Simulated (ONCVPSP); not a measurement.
**O: generating and testing an ONCV potential**

Task: generate the file, and judge it by its errors in other configurations, its logarithmic derivatives, its ghosts and its cutoff.

The numbers are computed with ONCVPSP 4.0.1.1 (patched build) (PBE, scalar-relativistic, spin-unpolarised reference atom).

### Step 1. Settings

The settings as typed:

| Quantity | Value |
| --- | --- |
| element | oxygen (O, Z = 8) |
| type | optimised norm-conserving Vanderbilt (ONCV) |
| frozen core | [He] |
| valence charge | 6 |
| reference configuration | 2s2 2p4 |
| partial waves | 2s: rc 0.95 bohr, ncon 5, nbas 10, qcut 6.1 1/bohr, 1 projector; 2p: rc 1.60 bohr, ncon 4, nbas 8, qcut 9.6 1/bohr, 2 projectors, debl 2.4 Ha; d scattering state at 0.26 Ha: rc 1.40 bohr, ncon 4, nbas 9, qcut 7.4 1/bohr, 2 projectors, debl 2.9 Ha |
| local potential | polynomial inside 0.70 bohr (lpopt 5, dvloc0 3 Ha) |
| core correction | not asked for |

The nodes and maxima of the atom's own shells, from an earlier all-electron run, set the scale for the radii.

All-electron outer shells of the reference configuration (PBE, scalar-relativistic, ld1.x):

| shell | level (eV) | outermost node (bohr) | outermost maximum (bohr) |
| --- | --- | --- | --- |
| 1s | -514.70 | – | 0.13 |
| 2s | -23.96 | 0.28 | 0.87 |
| 2p | -9.03 | – | 0.82 |

### Step 2. Generating the potential

Contents of O.dat:

```
# ATOM AND REFERENCE CONFIGURATION
# atsym  z   nc   nv     iexc    psfile
  O 8.00    1    2        4      upf
#
#   n    l    f
    1    0    2.00
    2    0    2.00
    2    1    4.00
#
# PSEUDOPOTENTIAL AND OPTIMIZATION
# lmax
    2
#
#   l,   rc,      ep,       ncon, nbas, qcut
    0    0.95    0.00    5   10    6.10
    1    1.60    0.00    4    8    9.60
    2    1.40    0.26    4    9    7.40
#
# LOCAL POTENTIAL
# lloc, lpopt,  rc(5),   dvloc0
    4    5    0.70    3.00
#
# VANDERBILT-KLEINMAN-BYLANDER PROJECTORs
# l, nproj, debl
    0    1    2.40
    1    2    2.40
    2    2    2.90
#
# MODEL CORE CHARGE
# icmod, fcfact, rcfact
    0    0.00    0.00
#
# LOG DERIVATIVE ANALYSIS
# epsh1, epsh2, depsh
   -2.00    5.00    0.02
#
# OUTPUT GRID
# rlmax, drl
    6.00    0.01
#
# TEST CONFIGURATIONS
# ncnf
    4
# nvcnf
#   n    l    f
    2
    2    0    2.00
    2    1    3.00
#
    2
    2    0    2.00
    2    1    2.00
#
    2
    2    0    2.00
    2    1    1.00
#
    2
    2    0    1.00
    2    1    4.00
#
```

Started as:

```sh
oncvpsp.x < O.dat > O.out
```

What the program wrote to O.out (without the consistency checks and plot data):

```text
ONCVPSP  (Optimized Norm-Conservinng Vanderbilt PSeudopotential)
scalar-relativistic version 4.0.1.1, modified

#   n    l    f        energy (Ha)
    1    0    2.00    -1.8914769E+01
    2    0    2.00    -8.8057190E-01
    2    1    4.00    -3.3186936E-01

Reference configufation results
  iterations    20
  all-electron total energy (Ha)   -7.50018258D+01

Begin loop to  construct optimized pseudo wave functions
and semi-local pseudopoentials for all angular momenta

Calculating optimized projector #   1

 for l=   0

    Fraction of norm inside rc  0.411930
    Optimizing pswf for qcut=   6.08 a_B^-1,  ecut=  18.50 Ha
    Residual kinetic energy error=  1.42D-02 Ha

    Energy error per electron        Cutoff
         Ha          eV             Ha
         0.01000     0.27211       21.20
         0.00100     0.02721      234.56
         0.00010     0.00272      322.11
         0.00001     0.00027      356.76

   Wellstate for l =  1  n =  4
     eigenvalue =   2.0681
     asymptotic potential =   2.5681
     half-point radius =  3.4152

Calculating optimized projector #   1

 for l=   1

    Fraction of norm inside rc  0.748504
    Optimizing pswf for qcut=   9.61 a_B^-1,  ecut=  46.16 Ha
    Residual kinetic energy error=  6.45D-08 Ha

    Energy error per electron        Cutoff
         Ha          eV             Ha
         0.01000     0.27211       22.09
         0.00100     0.02721       28.80
         0.00010     0.00272       34.26
         0.00001     0.00027       38.69

Calculating optimized projector #   2

 for l=   1

    Fraction of norm inside rc  0.134954
    Optimizing pswf for qcut=   9.61 a_B^-1,  ecut=  46.16 Ha
    Residual kinetic energy error=  8.98D-07 Ha

    Energy error per electron        Cutoff
         Ha          eV             Ha
         0.01000     0.27211       23.44
         0.00100     0.02721       31.11
         0.00010     0.00272       37.21
         0.00001     0.00027       41.71

   Wellstate for l =  2  n =  3
     eigenvalue =   0.2600
     asymptotic potential =   0.7600
     half-point radius =  8.4453

   Wellstate for l =  2  n =  4
     eigenvalue =   3.1600
     asymptotic potential =   3.6600
     half-point radius =  2.6072

Calculating optimized projector #   1

 for l=   2

    Fraction of norm inside rc  0.003000
    Optimizing pswf for qcut=   7.41 a_B^-1,  ecut=  27.46 Ha
    Residual kinetic energy error=  2.10D-07 Ha

    Energy error per electron        Cutoff
         Ha          eV             Ha
         0.01000     0.27211        0.91
         0.00100     0.02721        3.32
         0.00010     0.00272        9.51
         0.00001     0.00027       16.99

Calculating optimized projector #   2

 for l=   2

    Fraction of norm inside rc  0.242216
    Optimizing pswf for qcut=   7.41 a_B^-1,  ecut=  27.46 Ha
    Residual kinetic energy error=  2.38D-04 Ha

    Energy error per electron        Cutoff
         Ha          eV             Ha
         0.01000     0.27211       16.55
         0.00100     0.02721       23.77
         0.00010     0.00272       30.27
         0.00001     0.00027       78.40

Construct Vanderbilt / Kleinmman-Bylander projectors

B matrix Hermiticity error, ll=   1
   1   2   -9.3075E-05

  Orthonormal projector coefficients -2.7510E+00 -8.5702E-01

B matrix Hermiticity error, ll=   2
   1   2    1.1342E-05

  Orthonormal projector coefficients -2.0566E+00 -1.0138E+00

Pseudoatom total energy  -15.657475

Diagnostic tests using Vanderbilt-Kleinman-Bylander pseudopotentials
  1 or more projectors used as specified by nproj input data

   l    rcore       rmatch      e in        delta e   norm test  slope test

   0   0.9502639   0.9791160  -0.8805719  -0.0000180   0.9999978   1.0000424

   1   1.6086685   1.6575111  -0.3318694  -0.0000020   1.0000313   1.0000392
   1   1.6086685   1.6575111   2.0681306   0.0000264   1.0000783   1.0000783

   2   1.4018870   1.4444513   0.2600000   0.0000087   1.0000371   1.0000371
   2   1.4018870   1.4444513   3.1600000   0.0000214   1.0001507   1.0001507

 Testing for bound ghosts
   n   l    E NL Schr. Eq   E Basis Diag.   E Cutoff

   1   0       -0.880590       -0.852610    384.55

   2   1       -0.331871       -0.329658    116.82

 Testing for highly-localized positive-energy ghosts
       l    <radius>/rc     E Basis Diag.   E Cutoff

Test configuration 0

   n   l     f        eae           eps        diff
   1   0  2.0000  -18.91476935
   2   0  2.0000   -0.88057190   -0.88058994   -1.80D-05
   2   1  4.0000   -0.33186936   -0.33187134   -1.99D-06

    Total energies and differences
      AE_ref= -7.50018258D+01  AE_tst= -7.50018258D+01  dif=  0.00D+00
      PS_ref= -1.56574746D+01  PS_tst= -1.56574746D+01  dif= -8.88D-15
      PSP excitation error=  8.88D-15

Test configuration 1

   n   l     f        eae           eps        diff
   1   0  2.0000  -19.60819054
   2   0  2.0000   -1.45761465   -1.45773355   -1.19D-04
   2   1  3.0000   -0.89851879   -0.89522978    3.29D-03

    Total energies and differences
      AE_ref= -7.50018258D+01  AE_tst= -7.43980121D+01  dif=  6.04D-01
      PS_ref= -1.56574746D+01  PS_tst= -1.50548079D+01  dif=  6.03D-01
      PSP excitation error=  1.15D-03

Test configuration 2

   n   l     f        eae           eps        diff
   1   0  2.0000  -20.49678569
   2   0  2.0000   -2.14418580   -2.14102599    3.16D-03
   2   1  2.0000   -1.58911092   -1.57397070    1.51D-02

    Total energies and differences
      AE_ref= -7.50018258D+01  AE_tst= -7.31637494D+01  dif=  1.84D+00
      PS_ref= -1.56574746D+01  PS_tst= -1.38287374D+01  dif=  1.83D+00
      PSP excitation error=  9.34D-03

Test configuration 3

   n   l     f        eae           eps        diff
   1   0  2.0000  -21.56493167
   2   0  2.0000   -2.92121457   -2.90741419    1.38D-02
   2   1  1.0000   -2.38713604   -2.34453502    4.26D-02

    Total energies and differences
      AE_ref= -7.50018258D+01  AE_tst= -7.11841145D+01  dif=  3.82D+00
      PS_ref= -1.56574746D+01  PS_tst= -1.18762674D+01  dif=  3.78D+00
      PSP excitation error=  3.65D-02

Test configuration 4

   n   l     f        eae           eps        diff
   1   0  2.0000  -19.61220693
   2   0  1.0000   -1.46270236   -1.46505297   -2.35D-03
   2   1  4.0000   -0.90252812   -0.90400520   -1.48D-03

    Total energies and differences
      AE_ref= -7.50018258D+01  AE_tst= -7.38383737D+01  dif=  1.16D+00
      PS_ref= -1.56574746D+01  PS_tst= -1.44930911D+01  dif=  1.16D+00
      PSP excitation error= -9.31D-04
```

It took 3.3 s on 1 thread of AMD EPYC 7R43, shared host.

Partial waves on a coarse radial grid (AE all-electron, PS pseudo):

```csv
r (bohr),2s AE,2s PS
0.080,-0.4076,0.0971
0.160,-0.3492,0.2013
0.240,-0.1200,0.3029
0.320,0.1465,0.4058
0.400,0.3912,0.5171
0.480,0.5926,0.6225
0.560,0.7457,0.7191
0.640,0.8528,0.8190
0.720,0.9200,0.9055
0.800,0.9544,0.9524
0.880,0.9629,0.9628
0.960,0.9517,0.9517
1.040,0.9262,0.9262
1.120,0.8904,0.8905
1.200,0.8479,0.8479
1.280,0.8012,0.8012
1.360,0.7523,0.7523
1.440,0.7028,0.7028
1.520,0.6536,0.6536
1.600,0.6057,0.6057
1.680,0.5596,0.5596
1.760,0.5156,0.5156
1.840,0.4740,0.4740
1.920,0.4349,0.4349
2.000,0.3983,0.3983
2.080,0.3643,0.3643
```

### Step 3. The configuration tests of the same run

Energies count from the reference configuration 2s2 2p4; the error is all-electron less pseudo.

| valence configuration | charge | ΔE all-electron (eV) | error AE − PS (meV) |
| --- | --- | --- | --- |
| 2s2 2p3 | +1 | 16.431 | +31 |
| 2s2 2p2 | +2 | 50.017 | +254 |
| 2s2 2p1 | +3 | 103.885 | +993 |
| 2s1 2p4 | +1 | 31.659 | -25 |

### Step 4. Scattering by logarithmic derivatives

Taken from the files of the generation run. The phase is arctan(r·R′/R) of the radial function R, unwrapped, with energies in Ha. A pole is an energy at which the radial function vanishes at the test radius. The pseudo phase is shifted by a multiple of π to meet the all-electron one at the reference energy. Levels narrower than the energy grid can be missing from the poles. The last column is the largest difference on the grid between −0.5 and +0.5 Ha.

```tsv
channel	radius (bohr)	reference (Ha)	poles AE	poles PS	window around the reference with phases within 0.05 rad (Ha)	largest difference near zero (rad)
s	0.96	-0.88	4.29	3.83	the whole range	0.002
p	1.63	-0.33	0.27	0.27	the whole range	0.000
d	1.42	0.26	none	none	the whole range	0.000
```

Phases (rad) along the scan:

```csv
E (Ha),s AE,s PS,p AE,p PS
-1.98,-0.376,-0.380,1.060,1.060
-1.62,-0.575,-0.576,0.940,0.940
-1.26,-0.746,-0.746,0.707,0.707
-0.90,-0.887,-0.887,0.157,0.157
-0.54,-1.003,-1.003,-0.760,-0.760
-0.18,-1.097,-1.098,-1.288,-1.288
0.18,-1.174,-1.176,-1.530,-1.530
0.54,-1.238,-1.241,-1.683,-1.682
0.90,-1.292,-1.296,-1.815,-1.815
1.26,-1.338,-1.344,-1.968,-1.968
1.62,-1.378,-1.385,-2.197,-2.197
1.98,-1.413,-1.422,-2.611,-2.611
2.34,-1.444,-1.455,-3.288,-3.288
2.70,-1.471,-1.486,-3.868,-3.867
3.06,-1.497,-1.514,-4.177,-4.176
3.42,-1.520,-1.541,-4.343,-4.343
3.78,-1.542,-1.567,-4.446,-4.445
4.14,-1.562,-1.593,-4.515,-4.514
4.50,-1.582,-1.619,-4.567,-4.566
4.86,-1.601,-1.645,-4.607,-4.606
```

### Step 5. Convergence and ghost test

From the same output: the cutoffs (Ha) at which the residual kinetic energy of the hardest occupied pseudo-wave falls to 1 and 0.1 mHa per electron are 235 Ha and 322 Ha.

The program's own ghost test: no bound ghost flagged; no localised positive-energy state flagged.

Cutoff (Ha) at which the first wave of each channel reaches a given error (Ha per electron):

```csv
error,s,p,d
1.0e-02,21.2,22.1,0.9
3.2e-03,62.0,25.6,1.6
1.0e-03,234.6,28.8,3.3
3.2e-04,296.2,31.8,6.0
1.0e-04,322.1,34.3,9.5
3.2e-05,340.7,36.8,13.3
1.0e-05,356.8,38.7,17.0
```

### Step 6. Outcome

```
                                                quantity                  value
  cutoffs for 1 and 0.1 mHa per electron, occupied waves      235 Ha and 322 Ha
                                            bound ghosts             none found
                                          GHOST(+) flags     none at low energy
                            largest test error (AE − PS)  +993 meV, for 2s2 2p1
largest phase difference near zero energy, channels read              0.002 rad
```

By total energies transferability is poor: the largest error is 993 meV on 103.9 eV, for 2s2 2p1. That test lies far up in energy; among those under 40 eV, nearer to bonding, the largest error is 31 meV. The potential is very hard: the looser tolerance needs 235 Ha. At the looser tolerance the 2s wave is the slowest; 2p needs 29 Ha. It is free of bound ghosts as far as tested. Near zero energy the phases of the channels with partial waves agree within 0.002 rad. All of this concerns the isolated atom, not yet a solid.
